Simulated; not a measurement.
# B2Te: a trial structure relaxed, part 2 of 2

Where does B2Te go from the start given, random cell with space group C222_1 (No. 20)?

DFT PBE, scalar-relativistic, plane waves, PAW.

## (3) Full relaxation

File input.yaml:

```yaml
crystal:
  lattice:
    - [2.5684667534, -4.0188762364, 0.0]
    - [2.5684667534, 4.0188762364, 0.0]
    - [0.0, 0.0, 4.5601252851]
  atoms:
    - { symbol: B, position: [0.196301474, 0.0140888524, 0.6010970699] }
    - { symbol: B, position: [0.9859111476, 0.803698526, 0.8989029301] }
    - { symbol: B, position: [0.803698526, 0.9859111476, 0.1010970699] }
    - { symbol: B, position: [0.0140888524, 0.196301474, 0.3989029301] }
    - { symbol: Te, position: [0.2907553545, 0.7092446455, 0.25] }
    - { symbol: Te, position: [0.7092446455, 0.2907553545, 0.75] }
basis:
  ecutwfc: 420
kpoints:
  mp_grid: { grid: [6, 6, 6] }
hamiltonian:
  xc: pbe
scf:
  occupations: { method: gaussian, width: 0.02 }
output:
  forces: true
  stress: true
  eigenvalues: true
relax:
  adjacent_minimum: "off"
  f_tol: 0.01
  max_steps: 80
  cell: { stress_tol: 0.05 }
```

The run is started by

```
dft run input.yaml --threads 1 --pin off --max-ram 2560MiB --backend cpu --events-out ev --progress --plain --runs-dir out
```

Standard output:

```text
Warning: RAYON_NUM_THREADS=1 ignored (pool sized by the plan → 1); use --threads N
Engine: dft, x86_64-unknown-linux-gnu
Pseudopotentials: kind: paw
Pseudopotential: B, paw, valence charge 3, recommended cutoff 420 eV (normal), B.paw
Pseudopotential: Te, paw, valence charge 16, recommended cutoff 420 eV (normal), Te.paw
Functional definition: PBE
  parameter kappa = 0.804
  parameter beta = 0.06672455060314922
  exchange = pbe_x(kappa = kappa, mu = beta*pi^2/3)
  correlation = pbe_c(beta = beta)
Crystal: 6 atoms, lattice volume = 94.142 Å³
Basis set: ecut = 420 eV, 1823 PW (Γ), exchange–correlation on 64×64×64 points (8 copies of the dense FFT grid, shifted against one another)
Bands: 28, of which v1, the nominal top of the filled ones, is band 22 counted from 1 (21 counted from 0)
Symmetry: 4 space group operations
Space group: C2221 (ITA 20), of the structure as read, at distance tolerance 4.5e-5 Å
k-points: 52 of 216 (time reversal used)
Non-local potential: B, projectors of the file, l = 0: 2, l = 1: 2, l = 2: 1
Non-local potential: Te, projectors of the file, l = 0: 2, l = 1: 2, l = 2: 2, l = 3: 2
PAW form: soft (Blöchl's): semilocal exchange-correlation on the pseudo side does not see the compensation charge
PAW one-centre angular grid: B, 110 points (default); XC on 64 Gauss nodes
PAW one-centre angular grid: Te, 590 points (default); XC on 64 Gauss nodes
Initial density: superposition of atomic densities (neutral atoms: chi_scale 0, normalization atom), corrected by the library's trained network
Initial wavefunctions: pseudopotential atomic-orbital guess
Functional: x = pbe(κ = 0.804, μ = 0.2195149727645171), c = pbe(β = 0.06672455060314922)
SCF iter   1: F=—  HF=-14581.342421 eV  |F-HF|=—  |Δ(HF+E_count)|=         —  Δρ=3.67e-3  dr2=1.24e-2  ethr=1.77e-3  ⟨swp⟩=7.3  Hψ=7159  notcnv=0
preconditioner: auto → Resta (q_TF=auto, 2.403 Å⁻¹)  ε∞=5.1  [insulator: Δε(μ)=1.448 eV  Ē_g=9.272 eV  σ=0.020 eV  W_gap=1.00  n_scr=20 (ndim 8)  ℏωp=18.7 eV  f_vac=0.006  D(μ)=0.00/eV (n_scr^D=0)  ε∞_Penn≈5.1]
SCF iter   2: F=—  HF=-14581.340794 eV  |F-HF|=—  |Δ(HF+E_count)|=   1.63e-3  Δρ=2.01e-3  dr2=3.62e-3  ethr=2.81e-5  ⟨swp⟩=2.2  Hψ=2804  notcnv=0  defer=89
SCF iter   3: F=—  HF=-14581.341396 eV  |F-HF|=—  |Δ(HF+E_count)|=   6.02e-4  Δρ=5.22e-4  dr2=3.62e-4  ethr=8.22e-6  ⟨swp⟩=2.9  Hψ=2680  notcnv=0  defer=89
SCF iter   4: F=—  HF=-14581.341422 eV  |F-HF|=—  |Δ(HF+E_count)|=   2.57e-5  Δρ=1.86e-4  dr2=4.40e-5  ethr=8.24e-7  ⟨swp⟩=3.0  Hψ=2617  notcnv=0  defer=89
SCF iter   5: F=—  HF=-14581.341444 eV  |F-HF|=—  |Δ(HF+E_count)|=   2.18e-5  Δρ=5.34e-5  dr2=3.87e-6  ethr=1.00e-7  ⟨swp⟩=2.0  Hψ=1990  notcnv=0  defer=89
SCF iter   6: F=—  HF=-14581.341449 eV  |F-HF|=—  |Δ(HF+E_count)|=   5.44e-6  Δρ=1.59e-5  dr2=3.30e-7  ethr=8.79e-9  ⟨swp⟩=2.0  Hψ=1991  notcnv=0  defer=89
SCF iter   7: F=-14581.341449 eV  HF=-14581.341449 eV  |F-HF|=2.20e-9  |Δ(HF+E_count)|=   1.13e-7  Δρ=3.31e-6  dr2=9.72e-9  ethr=2.27e-10  ⟨swp⟩=9.4  Hψ=6407  notcnv=0
SCF 1 converged in 7 iterations: F = -14581.341449 eV  dr2 = 9.72e-9
relax step   1: F+E_penalty+E_count = -14581.34144912 eV  Δ(F+E_penalty+E_count) = +0.000e0 eV  max|allowed force component| = 1.154e-2 eV/Å  Δτ_max = 0.0000 Å  P = +0.010 GPa  Ω = 94.142 Å³  (7 SCF iters, dr2 threshold 1.00e-7 eV, accepted)
Crystal: 6 atoms, lattice volume = 94.189 Å³
Initial density: handed on by an earlier stage of this run
Initial wavefunctions: those handed on with the density
iter 1 solved again at ethr=3.57e-7 eV; its pass at ethr=3.10e-3 eV (dr2=1.57e-4 eV) is discarded
SCF iter   1: F=—  HF=-14581.341482 eV  |F-HF|=—  |Δ(HF+E_count)|=         —  Δρ=4.24e-4  dr2=1.36e-4  ethr=3.57e-7  ⟨swp⟩=2.9  Hψ=7961  notcnv=0
preconditioner: auto → Resta (q_TF=auto, 2.403 Å⁻¹)  ε∞=5.1  [insulator: Δε(μ)=1.427 eV  Ē_g=9.269 eV  σ=0.020 eV  W_gap=1.00  n_scr=20 (ndim 8)  ℏωp=18.7 eV  f_vac=0.012  D(μ)=0.00/eV (n_scr^D=0)  ε∞_Penn≈5.1]
SCF iter   2: F=—  HF=-14581.341443 eV  |F-HF|=—  |Δ(HF+E_count)|=   3.86e-5  Δρ=2.32e-4  dr2=3.76e-5  ethr=3.10e-7  ⟨swp⟩=1.0  Hψ=1456  notcnv=0
SCF iter   3: F=—  HF=-14581.341440 eV  |F-HF|=—  |Δ(HF+E_count)|=   3.24e-6  Δρ=2.54e-5  dr2=4.26e-7  ethr=8.55e-8  ⟨swp⟩=2.0  Hψ=1936  notcnv=0
SCF iter   4: F=-14581.341440 eV  HF=-14581.341440 eV  |F-HF|=3.49e-8  |Δ(HF+E_count)|=   1.38e-7  Δρ=7.37e-6  dr2=3.99e-8  ethr=3.46e-10  ⟨swp⟩=6.4  Hψ=6122  notcnv=0
SCF 2 converged in 4 iterations: F = -14581.341440 eV  dr2 = 3.99e-8
relax step   2: F+E_penalty+E_count = -14581.34144024 eV  Δ(F+E_penalty+E_count) = +8.875e-6 eV  max|allowed force component| = 7.310e-3 eV/Å  Δτ_max = 0.0028 Å  P = +0.019 GPa  Ω = 94.189 Å³  energy of the carried Pulay correction = -3.511e-5 eV  (4 SCF iters, dr2 threshold 1.52e-7 eV, accepted)
Crystal: 6 atoms, lattice volume = 94.173 Å³
iter 1 solved again at ethr=7.23e-8 eV; its pass at ethr=3.10e-3 eV (dr2=3.18e-5 eV) is discarded
SCF iter   1: F=—  HF=-14581.341683 eV  |F-HF|=—  |Δ(HF+E_count)|=         —  Δρ=1.88e-4  dr2=2.78e-5  ethr=7.23e-8  ⟨swp⟩=3.0  Hψ=7891  notcnv=0
preconditioner: auto → Resta (q_TF=auto, 2.403 Å⁻¹)  ε∞=5.1  [insulator: Δε(μ)=1.431 eV  Ē_g=9.268 eV  σ=0.020 eV  W_gap=1.00  n_scr=20 (ndim 8)  ℏωp=18.7 eV  f_vac=0.011  D(μ)=0.00/eV (n_scr^D=0)  ε∞_Penn≈5.1]
SCF iter   2: F=—  HF=-14581.341658 eV  |F-HF|=—  |Δ(HF+E_count)|=   2.48e-5  Δρ=1.01e-4  dr2=7.01e-6  ethr=6.31e-8  ⟨swp⟩=1.0  Hψ=1466  notcnv=0
SCF iter   3: F=—  HF=-14581.341657 eV  |F-HF|=—  |Δ(HF+E_count)|=   5.33e-7  Δρ=1.41e-5  dr2=1.51e-7  ethr=1.59e-8  ⟨swp⟩=2.0  Hψ=1877  notcnv=0
SCF iter   4: F=-14581.341657 eV  HF=-14581.341657 eV  |F-HF|=6.90e-9  |Δ(HF+E_count)|=   1.57e-8  Δρ=3.41e-6  dr2=1.06e-8  ethr=3.34e-10  ⟨swp⟩=5.3  Hψ=5511  notcnv=0
SCF 3 converged in 4 iterations: F = -14581.341657 eV  dr2 = 1.06e-8
relax step   3: F+E_penalty+E_count = -14581.34165731 eV  Δ(F+E_penalty+E_count) = -2.171e-4 eV  max|allowed force component| = 2.894e-3 eV/Å  Δτ_max = 0.0013 Å  P = -0.001 GPa  Ω = 94.173 Å³  energy of the carried Pulay correction = -2.340e-5 eV  (4 SCF iters, dr2 threshold 1.47e-7 eV, accepted)
Initial wavefunctions: pseudopotential atomic-orbital guess (no wavefunctions were taken with the density)
iter 1 solved again at ethr=3.68e-7 eV; its pass at ethr=3.10e-3 eV (dr2=1.62e-4 eV) is discarded
SCF iter   1: F=—  HF=-14581.341685 eV  |F-HF|=—  |Δ(HF+E_count)|=         —  Δρ=4.03e-5  dr2=4.31e-8  ethr=3.68e-7  ⟨swp⟩=3.0  Hψ=10870  notcnv=0
eigensolver tolerance schedule: the retry pair's looser diagonalisation over-reported the residual by 3756.05 of it (diagonalisation noise at 0.80 of the residual, at the tolerance the schedule requests for it); recorded, not acted on — ethr = c·dr2/N_el stays at c = 1.0e-1
preconditioner: auto → Resta (q_TF=auto, 2.403 Å⁻¹)  ε∞=5.1  [insulator: Δε(μ)=1.432 eV  Ē_g=9.269 eV  σ=0.020 eV  W_gap=1.00  n_scr=20 (ndim 8)  ℏωp=18.7 eV  f_vac=0.011  D(μ)=0.00/eV (n_scr^D=0)  ε∞_Penn≈5.1]
SCF iter   2: F=—  HF=-14581.341676 eV  |F-HF|=—  |Δ(HF+E_count)|=   8.73e-6  Δρ=2.04e-5  dr2=1.30e-8  ethr=9.79e-11  ⟨swp⟩=2.4  Hψ=2718  notcnv=0
SCF iter   3: F=—  HF=-14581.341681 eV  |F-HF|=—  |Δ(HF+E_count)|=   4.81e-6  Δρ=7.17e-7  dr2=4.52e-10  ethr=2.96e-11  ⟨swp⟩=2.0  Hψ=1996  notcnv=0
SCF iter   4: F=—  HF=-14581.341681 eV  |F-HF|=—  |Δ(HF+E_count)|=  7.60e-10  Δρ=4.98e-7  dr2=1.00e-10  ethr=1.00e-12  ⟨swp⟩=5.6  Hψ=5559  notcnv=0
SCF iter   5: F=-14581.341681 eV  HF=-14581.341681 eV  |F-HF|=7.28e-12  |Δ(HF+E_count)|=   2.04e-9  Δρ=7.53e-8  dr2=7.11e-12  ethr=1.00e-12  ⟨swp⟩=5.0  Hψ=4723  notcnv=0
SCF 4 converged in 5 iterations: F = -14581.341681 eV  dr2 = 7.11e-12
relax step   4: F+E_penalty+E_count = -14581.34168076 eV  Δ(F+E_penalty+E_count) = -2.345e-5 eV  max|allowed force component| = 2.861e-3 eV/Å  Δτ_max = 0.0000 Å  P = -0.000 GPa  Ω = 94.173 Å³  stress off target by 6.14e-3 GPa  SCF on the basis re-selected at this cell (its energy is not comparable with the rows above)  (5 SCF iters)
basis re-selected at this cell: Δ(F+E_penalty+E_count) = -2.345e-5 eV, ΔP = +0.000 GPa vs the last step (what re-selecting the basis moved, of the pressure what is left beyond the Pulay correction that the steps carried, after the strain that the cell walked since its last selection, with what the two solves' SCF thresholds leave and, on support functions, any second-order correction that the steps lacked; it is no measure of the basis error at this ecutwfc). This SCF's stress stands 6.14e-3 GPa from its target on what of the cell is left free (relax.cell.stress_tol is 5.00e-2 GPa) and its largest allowed force component is 2.86e-3 eV/Å (relax.f_tol is 1.00e-2 eV/Å): within both
SCF converged after 5 iterations
Free energy (F): -14581.341681 eV
Harris-Foulkes:  -14581.341681 eV  (|F-HF|=7.28e-12)
Internal energy: -14581.341681 eV  (E = F + TS)
E sigma→0 (E₀):  -14581.341681 eV
Fermi energy:    9.475024 eV
--- Per-component energies (eV) ---
  E_band       = -471.440898
  E_kinetic    = 546.926303
  E_local      = -2627.114832  (includes V_loc(G=0)·N_el)
  E_nonlocal   = -571.091121
  E_hartree    = 1655.239977
  E_xc         = -374.536727
  E_vxc        = -357.630515  (∫ρ·V_xc dr)
  E_paw        = -9640.558926  (= ΣΔE_a)
  E_vpaw       = -773.010451  (= ΣTr[D̂ρ^β])
  E_aug_tail   = -0.000371  (compensation charges beyond the density's cutoff)
  E_ewald      = -3570.205984
  E_smearing   = -0.000000  (= −TS)
  E_closure    = 0.000000  (closes the sum)
  Σ components = -14581.341681   (vs F -14581.341681, Δ=0.00e0)
--- Forces (eV/Å), atoms counted from 1 ---
  atom   1  B     -0.00249665     0.00262362    -0.00286111
  atom   2  B      0.00249665     0.00262362     0.00286111
  atom   3  B      0.00249665    -0.00262362    -0.00286111
  atom   4  B     -0.00249665    -0.00262362     0.00286111
  atom   5  Te     0.00000000    -0.00034553     0.00000000
  atom   6  Te     0.00000000     0.00034553     0.00000000
  max |Σ_I F_I| component: 1.39e-17 eV/Å
--- Stress (GPa, compression-positive) ---
        0.003647       0.000000       0.000000
        0.000000       0.001250       0.000000
        0.000000       0.000000      -0.006144
  P = ⅓ Tr σ = -0.0004 GPa (-0.004 kbar)
--- Band table (eV; the first three rows and the last of 52) ---
  k-point 0: bands = ["-27.9751", "-27.9626", "-27.9585", "-27.9566", "-27.9528", "-27.9469", "-27.9465", "-27.9369", "-27.9354", "-27.9352", "-4.9504", "-1.4564", "2.1762", "2.2410", "2.7102", "3.0662", "5.6052", "5.8280", "5.8868", "7.4465", "7.5321", "7.5624", "11.4784", "11.5262", "11.6435", "11.9481", "13.6111", "14.0099"]
  k-point 1: bands = ["-27.9739", "-27.9632", "-27.9586", "-27.9551", "-27.9534", "-27.9466", "-27.9465", "-27.9377", "-27.9360", "-27.9354", "-4.7926", "-1.8354", "1.9868", "2.3191", "3.2023", "3.2704", "5.4651", "5.9243", "6.0306", "6.4040", "7.1427", "8.0476", "10.5813", "11.3105", "12.2188", "12.3018", "13.8731", "14.4106"]
  k-point 2: bands = ["-27.9708", "-27.9648", "-27.9582", "-27.9551", "-27.9515", "-27.9465", "-27.9462", "-27.9414", "-27.9362", "-27.9355", "-4.3294", "-2.6913", "2.1210", "2.4734", "3.5536", "3.8302", "5.2260", "5.2605", "6.1943", "6.2434", "6.6902", "7.5627", "10.5519", "10.6433", "11.7720", "13.1386", "15.1862", "15.2644"]
  k-point 51: bands = ["-27.9670", "-27.9670", "-27.9562", "-27.9562", "-27.9473", "-27.9473", "-27.9461", "-27.9461", "-27.9359", "-27.9359", "-2.9593", "-2.9593", "0.3859", "0.3859", "3.2466", "3.2466", "4.2587", "4.2587", "8.4777", "8.4777", "8.7594", "8.7594", "12.5049", "12.5049", "13.3656", "13.3656", "14.1801", "14.1801"]
--- Relaxed structure (3 steps of the walk, 3 accepted, 1 SCFs on fresh bases) ---
  F+E_penalty+E_count = -14581.34168076 eV   max|allowed force component| = 2.861e-3 eV/Å   (the final SCF, on the basis selected at the relaxed cell)
  cell:  # Å, volume = 94.1733 Å³
    - [2.5664878146958174, -4.015382842370615, 0.0]
    - [2.5664878146958174, 4.015382842370615, 0.0]
    - [0.0, 0.0, 4.569108257284468]
  atoms:
    - { symbol: B, position: [0.19600207235099723, 0.013749310792584762, 0.600994067349334] }
    - { symbol: B, position: [0.9862506892074152, 0.8039979276490028, 0.8990059326506658] }
    - { symbol: B, position: [0.8039979276490028, 0.9862506892074152, 0.10099406734933405] }
    - { symbol: B, position: [0.013749310792584762, 0.19600207235099723, 0.399005932650666] }
    - { symbol: Te, position: [0.29077223191996393, 0.7092277680800361, 0.24999999999999997] }
    - { symbol: Te, position: [0.7092277680800361, 0.29077223191996393, 0.75] }
```

Run time: 63 s. Hardware: 1 thread of Intel Xeon Platinum 8259CL at 2.50GHz (Skylake/Cascade Lake), shared host; peak memory 0.46 GiB.

Relaxation path:

```
step  energy from step 1 (eV/cell)  largest force component (eV/Å)  pressure (GPa)  volume (Å³)
   1                        0.0000                          0.0115            0.01        94.14
   2                        0.0000                          0.0073            0.02        94.19
   3                       -0.0002                          0.0029            0.00        94.17
   4                       -0.0002                          0.0029            0.00        94.17
```

Step 1 is the start. Step 4 repeats the geometry before it on a plane-wave basis chosen anew for that cell, so its energy need not be comparable with the rows above.

Lengths and angles in the start's conventional setting:

|  | before | after | change |
| --- | --- | --- | --- |
| a (Å) | 5.137 | 5.133 | -0.1 % |
| b (Å) | 8.038 | 8.031 | -0.1 % |
| c (Å) | 4.560 | 4.569 | +0.2 % |
| volume (Å³/atom) | 15.69 | 15.70 | 0.0 % |
| shortest distance (Å) | 1.731 | 1.730 | 0.0 % |
| space group (0.01 Å) | C222_1 | C222_1 | same |

The run keeps the 4 symmetry operations of the start, so it could not have lowered the symmetry.

## (4) Results

What follows sums up all 2 parts. Changes of volume or cell count from the first structure of part 1.

Formation energies count from the elements, computed with the same settings in runs not shown here.

```
                          quantity                                                                      value
               cell (conventional)  a = 5.133 Å, b = 8.031 Å, c = 4.569 Å, α = 90.00°, β = 90.00°, γ = 90.00°
                       space group                                                            C222_1 (No. 20)
                            volume                                                              15.70 Å³/atom
                   gap on the mesh                                                                    1.43 eV
formation energy from the elements                                                             +0.372 eV/atom
```

What this shows: The space group stayed C222_1, and from the first guess the volume went from 18.77 to 15.70 Å³/atom. The formation energy of +0.37 eV/atom is positive, so the elements lie lower than this structure; another structure of the compound can lie lower. These runs have no spin-orbit coupling; with Te it would split and shift bands.

The gaps are Kohn-Sham values of a semilocal functional, not quasiparticle or optical gaps. Such gaps usually fall short of the measured ones; spin-orbit coupling, left out here, narrows gaps with Te, so the two errors partly cancel.
